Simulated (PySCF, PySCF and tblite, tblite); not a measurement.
# C₉H₉ClOSi: telling isomers apart by computed NMR, part 4 of 4

PySCF and tblite. Atoms count from 0. The steps go on from the part before.

### Step 21. The ensemble, isomer E: properties at B97-2/6-31G*

What the job is given:

```
{"job": {"study": "conf", "smiles": "Cc1coc2cc([SiH3])cc(Cl)c12", "search": {"seed": 847, "n_embed": 45, "ff_keep": 10, "window": 2.5, "nmax": 2, "temps": [250, 298.15, 350], "t_ref": 298.15, "order": 0.001}, "level": {"nmr": {"xc": "B97-2", "basis": "6-31G*"}, "sp": {"xc": "PBE0", "basis": "def2-SVP"}}, "kind": "conf"}, "charge": 0, "multiplicity": 1}
C     -3.391437    -0.000022    -0.665715
C     -2.227067    -0.012160     0.258253
C     -2.246857    -0.036317     1.614468
O     -1.005854    -0.041403     2.162988
C     -0.134277    -0.019756     1.131765
C      1.249011    -0.015587     1.200809
C      1.967308     0.008060     0.016621
Si     3.855585     0.014677     0.014201
C      1.281355     0.027141    -1.206353
C     -0.093469     0.023104    -1.273134
Cl    -0.884079     0.047588    -2.811207
C     -0.836227    -0.000693    -0.092360
H     -4.319406    -0.015519    -0.100048
H     -3.361804    -0.866800    -1.323975
H     -3.370415     0.891887    -1.289887
H     -3.071252    -0.051669     2.300905
H      1.745220    -0.030616     2.157899
H      4.334010    -1.172648    -0.697809
H      4.325403     1.220043    -0.672987
H      4.325689     0.002066     1.399079
H      1.849643     0.045566    -2.123984
```

The program printed:

```text
conformer  sym    E(xTB)   E(DFT)   G(298.15 K)  weight  dipole/D
    1     Cs      0.000    0.000    0.000   1.0000    1.155

mean shielding (ppm) by class
class atoms           250 K   298.15 K      350 K
  0 C  0            181.853    181.853    181.853
  1 C  1             83.143     83.143     83.143
  2 C  2             61.169     61.169     61.169
  3 O  3            112.828    112.828    112.828
  4 C  4             49.666     49.666     49.666
  5 C  5             84.593     84.593     84.593
  6 C  6             79.237     79.237     79.237
  7 Si 7            450.707    450.707    450.707
  8 C  8             73.476     73.476     73.476
  9 C  9             70.556     70.556     70.556
 10 Cl 10           780.989    780.989    780.989
 11 C  11            73.792     73.792     73.792
 12 H  12,13,14      30.004     30.004     30.004
 13 H  15            25.334     25.334     25.334
 14 H  16            25.258     25.258     25.258
 15 H  17,18,19      27.798     27.798     27.798
 16 H  20            25.234     25.234     25.234
```

Run time: 68 s. Hardware: 1 thread of Arm Neoverse V1, shared host. This counts the runs that the step sums up.

The search (ETKDG and KDG, MMFF94s, GFN2-xTB) embedded 45 structures, kept 3 distinct ones after the force field and 1 after xTB; 1 was carried on (window 2.5 kcal/mol at the search's own energies). Energies: PBE0/def2-SVP with D3(BJ).

Conformer by conformer (298 K):

| no. | group | mirror pair | ΔE xTB | ΔE DFT | ΔG | weight (%) | μ (D) | A, B, C (GHz) |
| --- | --- | --- | --- | --- | --- | --- | --- | --- |
| 1 | Cs | no | 0.00 | 0.00 | 0.00 | 100.0 | 1.16 | 1.08, 0.54, 0.36 |

Energies in kcal/mol. ΔG holds xTB vibrations and rotation, symmetry numbers and mirror pairs.

Shifts against references run at the same level ($^{1}$H TMS 32.53, $^{29}$Si TMS 415.6, $^{17}$O H2O 323.6, $^{13}$C TMS 195.5 ppm of shielding), by class of atoms, at 298 K:

| atoms | environment | average |
| --- | --- | --- |
| C4 | ring-fusion aromatic carbon | 145.8 |
| C2 | aromatic CH next to the ring oxygen | 134.3 |
| C9 | aromatic carbon bearing chlorine | 124.9 |
| C8 | aromatic CH | 122.0 |
| C11 | ring-fusion aromatic carbon | 121.7 |
| C6 | substituted aromatic carbon | 116.2 |
| C1 | substituted aromatic carbon | 112.3 |
| C5 | aromatic CH | 110.9 |
| C0 | methyl carbon on an aromatic ring | 13.6 |
| H20 | hydrogen on an aromatic CH | 7.30 |
| H16 | hydrogen on an aromatic CH | 7.27 |
| H15 | hydrogen on an aromatic CH next to the ring oxygen | 7.20 |
| H17, H18, H19 | hydrogen on a silicon bonded to C | 4.73 |
| H12, H13, H14 | hydrogen on a methyl carbon on an aromatic ring | 2.53 |
| O3 | aromatic ring oxygen | 210.8 |
| Si7 | silicon bonded to C, 3 H | -35.1 |
| Cl10 | chlorine bonded to C | 781 (σ) |

Effective distances for nuclear Overhauser effects, ⟨r⁻⁶⟩^(−1/6) over all pairs of two classes (Å): H12···H15 3.11; H16···H17 3.14; H17···H20 3.29.

### Step 22. Shieldings, isomer E, conformer 1: BHandHLYP/6-31G*

What the job is given:

```
{"job": {"xc": "BHandHLYP", "basis": "6-31G*", "grid": 3, "kind": "nmr", "pop": false}, "charge": 0, "multiplicity": 1}
C     -3.394234     0.000051    -0.675911
C     -2.231175    -0.012272     0.262679
C     -2.265244    -0.036516     1.620463
O     -1.020758    -0.041429     2.167254
C     -0.139120    -0.019787     1.139119
C      1.243851    -0.015992     1.226482
C      1.983843     0.008022     0.035090
Si     3.864403     0.014885     0.002771
C      1.280094     0.027212    -1.199190
C     -0.097494     0.023178    -1.272388
Cl    -0.889010     0.047363    -2.805590
C     -0.837661    -0.000714    -0.086799
H     -4.332859    -0.014721    -0.121453
H     -3.359611    -0.868961    -1.335098
H     -3.367742     0.893619    -1.301823
H     -3.090126    -0.052073     2.315528
H      1.731336    -0.031247     2.194719
H      4.350613    -1.151322    -0.713724
H      4.341759     1.199560    -0.688936
H      4.372828     0.002143     1.362204
H      1.847384     0.045945    -2.125869
```

The program printed:

```text
coarse grid: 19688 points
cycle   1  E = -1172.9850924762  dE =  2.693e+00  |g| = 5.211e-01  |ddm| = 4.904e+00
cycle   2  E = -1173.0093535393  dE = -2.426e-02  |g| = 4.847e-01  |ddm| = 1.071e+00
cycle   3  E = -1173.0562560577  dE = -4.690e-02  |g| = 1.005e-01  |ddm| = 5.381e-01
cycle   4  E = -1173.0580785366  dE = -1.822e-03  |g| = 5.587e-02  |ddm| = 1.724e-01
cycle   5  E = -1173.0589103117  dE = -8.318e-04  |g| = 1.022e-02  |ddm| = 7.032e-02
cycle   6  E = -1173.0589360568  dE = -2.575e-05  |g| = 2.506e-03  |ddm| = 1.454e-02
cycle   7  E = -1173.0589376726  dE = -1.616e-06  |g| = 1.009e-03  |ddm| = 3.877e-03
final grid: 267480 points
cycle   8  E = -1172.9848452723  dE = -1.447e-05  |g| = 2.983e-03  |ddm| = 2.639e-02
cycle   9  E = -1172.9848459404  dE = -6.681e-07  |g| = 2.642e-03  |ddm| = 6.709e-03
cycle  10  E = -1172.9848477679  dE = -1.828e-06  |g| = 4.696e-04  |ddm| = 3.457e-03
cycle  11  E = -1172.9848478199  dE = -5.195e-08  |g| = 1.438e-04  |ddm| = 5.967e-04
cycle  12  E = -1172.9848478256  dE = -5.747e-09  |g| = 4.352e-05  |ddm| = 2.025e-04
cycle  13  E = -1172.9848478261  dE = -4.857e-10  |g| = 1.620e-05  |ddm| = 6.537e-05
converged SCF energy = -1172.9848478261

GIAO shielding tensors (ppm)
atom      isotropic    diamagn.    paramagn.     s11        s22        s33       span
  0 C      182.462     248.003     -65.542    177.753    180.372    189.260     11.507
  1 C       80.373     253.403    -173.030      1.994     78.553    160.573    158.579
  2 C       56.969     260.535    -203.566    -22.809     80.271    113.445    136.254
  3 O      119.956     404.748    -284.792     25.930     72.928    261.009    235.079
  4 C       45.841     258.504    -212.663    -26.030     36.856    126.696    152.726
  5 C       78.341     264.333    -185.992     -4.847     62.336    177.534    182.380
  6 C       71.763     254.198    -182.435    -14.505     34.770    195.025    209.530
  7 Si     465.915     882.776    -416.861    422.015    467.084    508.647     86.632
  8 C       66.586     261.664    -195.078    -27.664     64.693    162.728    190.392
  9 C       68.112     267.383    -199.271    -12.387     78.381    138.341    150.728
 10 Cl     809.355    1149.221    -339.866    663.119    739.318   1025.629    362.510
 11 C       69.328     257.852    -188.524      9.277     27.302    171.405    162.127
 12 H       30.435      27.307       3.128     24.778     29.795     36.732     11.954
 13 H       29.789      29.458       0.330     24.338     30.207     34.821     10.482
 14 H       29.792      29.452       0.339     24.353     30.191     34.831     10.477
 15 H       25.120      29.381      -4.261     21.145     26.404     27.811      6.666
 16 H       25.024      31.822      -6.797     19.696     25.860     29.517      9.821
 17 H       28.069      29.677      -1.608     24.322     26.697     33.188      8.866
 18 H       28.068      29.677      -1.609     24.298     26.726     33.179      8.880
 19 H       28.200      29.554      -1.354     23.906     27.557     33.137      9.231
 20 H       25.057      32.195      -7.138     18.791     24.381     31.998     13.207
```

Run time: 48 s. Hardware: 1 thread of Arm Neoverse V1, shared host.

This run: HOMO -7.07 eV, LUMO 0.21 eV; dipole 1.25 D.

### Step 23. Single-point energy, isomer E, conformer 1: BHandHLYP/6-31G*

Changed since step 22:

```diff
@@ -1,2 +1,2 @@
-{"job": {"xc": "BHandHLYP", "basis": "6-31G*", "grid": 3, "kind": "nmr", "pop": false}, "charge": 0, "multiplicity": 1}
+{"job": {"xc": "BHandHLYP", "basis": "6-31G*", "kind": "sp"}, "charge": 0, "multiplicity": 1}
 C     -3.394234     0.000051    -0.675911
```

The program printed:

```text
coarse grid: 19688 points
cycle   1  E = -1172.9850924762  dE =  2.693e+00  |g| = 5.211e-01  |ddm| = 4.904e+00
cycle   2  E = -1173.0093535393  dE = -2.426e-02  |g| = 4.847e-01  |ddm| = 1.071e+00
cycle   3  E = -1173.0562560577  dE = -4.690e-02  |g| = 1.005e-01  |ddm| = 5.381e-01
cycle   4  E = -1173.0580785366  dE = -1.822e-03  |g| = 5.587e-02  |ddm| = 1.724e-01
cycle   5  E = -1173.0589103117  dE = -8.318e-04  |g| = 1.022e-02  |ddm| = 7.032e-02
cycle   6  E = -1173.0589360568  dE = -2.575e-05  |g| = 2.506e-03  |ddm| = 1.454e-02
cycle   7  E = -1173.0589376726  dE = -1.616e-06  |g| = 1.009e-03  |ddm| = 3.877e-03
final grid: 184104 points
cycle   8  E = -1172.9848389777  dE = -1.445e-05  |g| = 2.983e-03  |ddm| = 2.639e-02
cycle   9  E = -1172.9848396444  dE = -6.667e-07  |g| = 2.642e-03  |ddm| = 6.711e-03
cycle  10  E = -1172.9848414728  dE = -1.828e-06  |g| = 4.697e-04  |ddm| = 3.459e-03
cycle  11  E = -1172.9848415248  dE = -5.197e-08  |g| = 1.437e-04  |ddm| = 5.967e-04
cycle  12  E = -1172.9848415305  dE = -5.740e-09  |g| = 4.354e-05  |ddm| = 2.024e-04
cycle  13  E = -1172.9848415310  dE = -4.882e-10  |g| = 1.619e-05  |ddm| = 6.538e-05
converged SCF energy = -1172.9848415310
```

Wall time 19 s (1 thread of Arm Neoverse V1, shared host).

Key values: HOMO -7.07 eV, LUMO 0.21 eV; dipole 1.25 D.

### Step 24. The ensemble, isomer E: properties at BHandHLYP/6-31G*

What the job is given:

```
{"job": {"study": "conf", "smiles": "Cc1coc2cc([SiH3])cc(Cl)c12", "search": {"seed": 847, "n_embed": 45, "ff_keep": 10, "window": 2.5, "nmax": 2, "temps": [250, 298.15, 350], "t_ref": 298.15, "order": 0.001}, "level": {"nmr": {"xc": "BHandHLYP", "basis": "6-31G*", "grid": 3}, "sp": {"xc": "BHandHLYP", "basis": "6-31G*"}, "alter": {"geometry": "GFN1-xTB"}, "change": "BHandHLYP/6-31G*; energies BHandHLYP/6-31G*; grid level 3; GFN1-xTB geometries"}, "kind": "conf"}, "charge": 0, "multiplicity": 1}
C     -3.394234     0.000051    -0.675911
C     -2.231175    -0.012272     0.262679
C     -2.265244    -0.036516     1.620463
O     -1.020758    -0.041429     2.167254
C     -0.139120    -0.019787     1.139119
C      1.243851    -0.015992     1.226482
C      1.983843     0.008022     0.035090
Si     3.864403     0.014885     0.002771
C      1.280094     0.027212    -1.199190
C     -0.097494     0.023178    -1.272388
Cl    -0.889010     0.047363    -2.805590
C     -0.837661    -0.000714    -0.086799
H     -4.332859    -0.014721    -0.121453
H     -3.359611    -0.868961    -1.335098
H     -3.367742     0.893619    -1.301823
H     -3.090126    -0.052073     2.315528
H      1.731336    -0.031247     2.194719
H      4.350613    -1.151322    -0.713724
H      4.341759     1.199560    -0.688936
H      4.372828     0.002143     1.362204
H      1.847384     0.045945    -2.125869
```

The program printed:

```text
conformer  sym    E(xTB)   E(DFT)   G(298.15 K)  weight  dipole/D
    1     Cs      0.000    0.000    0.000   1.0000    1.252

mean shielding (ppm) by class
class atoms           250 K   298.15 K      350 K
  0 C  0            182.462    182.462    182.462
  1 C  1             80.373     80.373     80.373
  2 C  2             56.969     56.969     56.969
  3 O  3            119.956    119.956    119.956
  4 C  4             45.841     45.841     45.841
  5 C  5             78.341     78.341     78.341
  6 C  6             71.763     71.763     71.763
  7 Si 7            465.915    465.915    465.915
  8 C  8             66.586     66.586     66.586
  9 C  9             68.112     68.112     68.112
 10 Cl 10           809.355    809.355    809.355
 11 C  11            69.328     69.328     69.328
 12 H  12,13,14      30.005     30.005     30.005
 13 H  15             25.12      25.12      25.12
 14 H  16            25.024     25.024     25.024
 15 H  17,18,19      28.112     28.112     28.112
 16 H  20            25.057     25.057     25.057
```

It took 66 s on 1 thread of Arm Neoverse V1, shared host. This counts the runs that the step sums up.

Against the first level, at 298 K (shieldings, ppm; largest changes first):

| atoms | B97-2/6-31G* | BHandHLYP/6-31G* | change |
| --- | --- | --- | --- |
| Cl10 | 781 | 809 | +28 |
| Si7 | 450.7 | 465.9 | +15.2 |
| C6 | 79.2 | 71.8 | -7.5 |
| O3 | 112.8 | 120.0 | +7.1 |
| C8 | 73.5 | 66.6 | -6.9 |
| C5 | 84.6 | 78.3 | -6.3 |
| C11 | 73.8 | 69.3 | -4.5 |
| C2 | 61.2 | 57.0 | -4.2 |
| C4 | 49.7 | 45.8 | -3.8 |
| C1 | 83.1 | 80.4 | -2.8 |

Weights: from PBE0/def2-SVP energies 1: 100 %; from BHandHLYP/6-31G* energies 1: 100 % (with a dispersion term where the level has one and the same thermal terms, so they don't follow from the SCF energies alone). Times: 68 s and 66 s.

### Step 25. The test of assignment

What the job is given:

```
{"job": {"study": "set", "relation": "regioisomers", "members": [{"smiles": "[CH3:1][c:2]1[o:3][c:4]2[cH:5][cH:6][cH:7][c:8]([SiH3:9])[c:10]2[c:11]1[Cl:12]"}, {"smiles": "[CH3:1][c:2]1[cH:3][c:4]([SiH3:5])[c:6]2[o:7][cH:8][cH:9][c:10]2[c:11]1[Cl:12]"}, {"smiles": "[CH3:1][c:2]1[cH:3][cH:4][c:5]2[o:6][c:7]([Cl:8])[c:9]([SiH3:10])[c:11]2[cH:12]1"}, {"smiles": "[CH3:1][c:2]1[cH:3][c:4]2[c:5]([Cl:6])[cH:7][o:8][c:9]2[cH:10][c:11]1[SiH3:12]"}, {"smiles": "[CH3:1][c:2]1[cH:3][o:4][c:5]2[cH:6][c:7]([SiH3:8])[cH:9][c:10]([Cl:11])[c:12]12"}], "charge": 0, "search": {"seed": 847, "n_embed": 45, "ff_keep": 10, "window": 2.5, "nmax": 2, "temps": [250, 298.15, 350], "t_ref": 298.15, "order": 0.001}, "level": {"nmr": {"xc": "B97-2", "basis": "6-31G*"}, "sp": {"xc": "PBE0", "basis": "def2-SVP"}}, "dp4": {"C": [1.5, 10], "H": [0.15, 10]}, "second_levels": [{"nmr": {"xc": "BHandHLYP", "basis": "6-31G*", "grid": 3}, "wide": true, "sp": {"xc": "BHandHLYP", "basis": "6-31G*"}, "alter": {"geometry": "GFN1-xTB"}, "change": "BHandHLYP/6-31G*; energies BHandHLYP/6-31G*; grid level 3; GFN1-xTB geometries"}], "kind": "set"}, "charge": 0, "multiplicity": 1}
C      3.491216     0.653927     0.517570
C      2.091551     0.231689     0.266855
O      1.856182    -1.057219    -0.100430
C      0.516123    -1.186739    -0.268503
C     -0.177288    -2.325566    -0.642010
C     -1.549705    -2.207835    -0.747321
C     -2.199433    -1.002191    -0.488587
C     -1.526709     0.150251    -0.113378
Si    -2.436704     1.767886     0.233292
C     -0.137683     0.033085    -0.007614
C      0.923559     0.928540     0.336716
Cl     0.754694     2.578248     0.759697
H      3.936058     0.041654     1.300778
H      3.504138     1.696154     0.821815
H      4.090322     0.532679    -0.384110
H      0.337244    -3.252021    -0.839244
H     -2.133410    -3.069055    -1.036288
H     -3.274888    -0.966829    -0.585732
H     -2.223468     2.168193     1.624453
H     -3.861503     1.505572     0.013521
H     -1.985408     2.804186    -0.695591
```

The program printed:

```text
isomer  G rel   conformers  SMILES
A     0.000      1   Cc1oc2cccc([SiH3])c2c1Cl
B     0.185      1   Cc1cc([SiH3])c2occc2c1Cl
C     1.486      1   Cc1ccc2oc(Cl)c([SiH3])c2c1
D     6.214      1   Cc1cc2c(Cl)coc2cc1[SiH3]
E     1.571      1   Cc1coc2cc([SiH3])cc(Cl)c12

signals of isomer E at the second level: probabilities [0.0, 0.0, 0.0, 0.0, 1.0]
```

The 5 candidates (regioisomers), with energies and dipoles from their ensembles above, at 298 K; shieldings at B97-2/6-31G*:

| isomer | SMILES | conformers | ΔE | ΔG | μ rms (D) |
| --- | --- | --- | --- | --- | --- |
| A | Cc1oc2cccc([SiH3])c2c1Cl | 1 | 0.00 | 0.00 | 1.54 |
| B | Cc1cc([SiH3])c2occc2c1Cl | 1 | 0.54 | 0.18 | 0.24 |
| C | Cc1ccc2oc(Cl)c([SiH3])c2c1 | 1 | 2.17 | 1.49 | 1.45 |
| D | Cc1cc2c(Cl)coc2cc1[SiH3] | 1 | 6.24 | 6.21 | 0.30 |
| E | Cc1coc2cc([SiH3])cc(Cl)c12 | 1 | 2.07 | 1.57 | 1.16 |

Energies in kcal/mol.

The signals of isomer E, computed at a second level (BHandHLYP/6-31G* on GFN1-xTB geometries), stand in for a spectrum. The test takes 9 C values, 6 H values (hydrogens on carbon alone). Each candidate's shieldings are matched to them as sorted lists by a straight-line fit, or by a shift alone where signals are few or close (slope 1; a small slope inflates the errors), and the errors are weighed by Student-t tails (C: width 1.5 ppm, H: width 0.15 ppm).

| candidate | C slope | C mean error | C largest | H slope | H mean error | H largest | P(C) | P(H) | P(all) |
| --- | --- | --- | --- | --- | --- | --- | --- | --- | --- |
| A | 0.96 | 3.6 | 9.3 | 0.99 | 0.04 | 0.12 | 0.0 | 10.8 | 0.0 |
| B | 0.91 | 5.1 | 11.8 | 0.97 | 0.13 | 0.38 | 0.0 | 0.1 | 0.0 |
| C | 0.89 | 7.2 | 15.3 | 0.97 | 0.02 | 0.07 | 0.0 | 23.3 | 0.0 |
| D | 0.86 | 2.5 | 7.7 | 0.99 | 0.03 | 0.08 | 0.0 | 18.7 | 0.0 |
| E | 0.96 | 1.0 | 3.1 | 0.96 | 0.00 | 0.01 | 100.0 | 47.1 | 100.0 |

Errors in ppm, probabilities in per cent.

### Step 26. What came out

This closing draws on all 4 parts.

| quantity | value |
| --- | --- |
| conformers, isomer A | 1; the first in weight is no. 1 (Cs), 100 % at 298 K |
| root-mean-square dipole, isomer A | 1.54 D |
| averaged $^{13}$C shifts, isomer A (B97-2/6-31G*) | 143.8, 142.0, 125.6, 124.3, 114.7, 113.8, 113.4, 106.2, 13.5 ppm |
| averaged $^{1}$H shifts, isomer A (B97-2/6-31G*) | 7.46, 7.23, 7.19, 5.01, 2.41 ppm |
| averaged $^{29}$Si shifts, isomer A (B97-2/6-31G*) | -37.8 ppm |
| conformers, isomer B | 1; the first in weight is no. 1 (Cs), 100 % at 298 K |
| root-mean-square dipole, isomer B | 0.24 D |
| averaged $^{13}$C shifts, isomer B (B97-2/6-31G*) | 148.5, 136.0, 127.2, 124.9, 122.7, 120.2, 103.2, 100.6, 22.1 ppm |
| averaged $^{1}$H shifts, isomer B (B97-2/6-31G*) | 7.50, 7.29, 6.77, 4.76, 2.40 ppm |
| averaged $^{29}$Si shifts, isomer B (B97-2/6-31G*) | -45.0 ppm |
| conformers, isomer C | 1; the first in weight is no. 1 (C1), 100 % at 298 K |
| root-mean-square dipole, isomer C | 1.45 D |
| averaged $^{13}$C shifts, isomer C (B97-2/6-31G*) | 146.0, 143.1, 125.6, 124.7, 116.4, 113.5, 103.8, 96.2, 23.2 ppm |
| averaged $^{1}$H shifts, isomer C (B97-2/6-31G*) | 7.34, 7.21, 7.15, 4.63, 2.46 ppm |
| averaged $^{29}$Si shifts, isomer C (B97-2/6-31G*) | -57.8 ppm |
| conformers, isomer D | 1; the first in weight is no. 1 (Cs), 100 % at 298 K |
| root-mean-square dipole, isomer D | 0.30 D |
| averaged $^{13}$C shifts, isomer D (B97-2/6-31G*) | 142.1, 133.8, 130.4, 122.3, 117.1, 113.8, 113.4, 112.3, 24.0 ppm |
| averaged $^{1}$H shifts, isomer D (B97-2/6-31G*) | 7.53, 7.50, 7.31, 4.72, 2.57 ppm |
| averaged $^{29}$Si shifts, isomer D (B97-2/6-31G*) | -39.1 ppm |
| conformers, isomer E | 1; the first in weight is no. 1 (Cs), 100 % at 298 K |
| root-mean-square dipole, isomer E | 1.16 D |
| averaged $^{13}$C shifts, isomer E (B97-2/6-31G*) | 145.8, 134.3, 124.9, 122.0, 121.7, 116.2, 112.3, 110.9, 13.6 ppm |
| averaged $^{1}$H shifts, isomer E (B97-2/6-31G*) | 7.30, 7.27, 7.20, 4.73, 2.53 ppm |
| averaged $^{29}$Si shifts, isomer E (B97-2/6-31G*) | -35.1 ppm |
| lowest in free energy | A, B, within 0.5 kcal/mol of one another |
| signals of E (BHandHLYP/6-31G* on GFN1-xTB geometries) | best fit E, 100 % |

In words: The search found one conformer for isomer A in the window, so the averages are its own values. The search found one conformer for isomer B in the window, so the averages are its own values. The search found one conformer for isomer C in the window, so the averages are its own values. Conformer 1 of isomer C (100 % of the weight) has an imaginary mode: no true minimum, yet counted in the averages. The search found one conformer for isomer D in the window, so the averages are its own values. The search found one conformer for isomer E in the window, so the averages are its own values. Going from B97-2/6-31G* to BHandHLYP/6-31G* moves Cl10 of isomer E most, by 28 ppm of raw shielding (the geometries differ too). The test names the right isomer, E, with 100 %. The stand-in spectrum is computed, so it shares conformers and some errors with the candidates; a measured one would test harder.
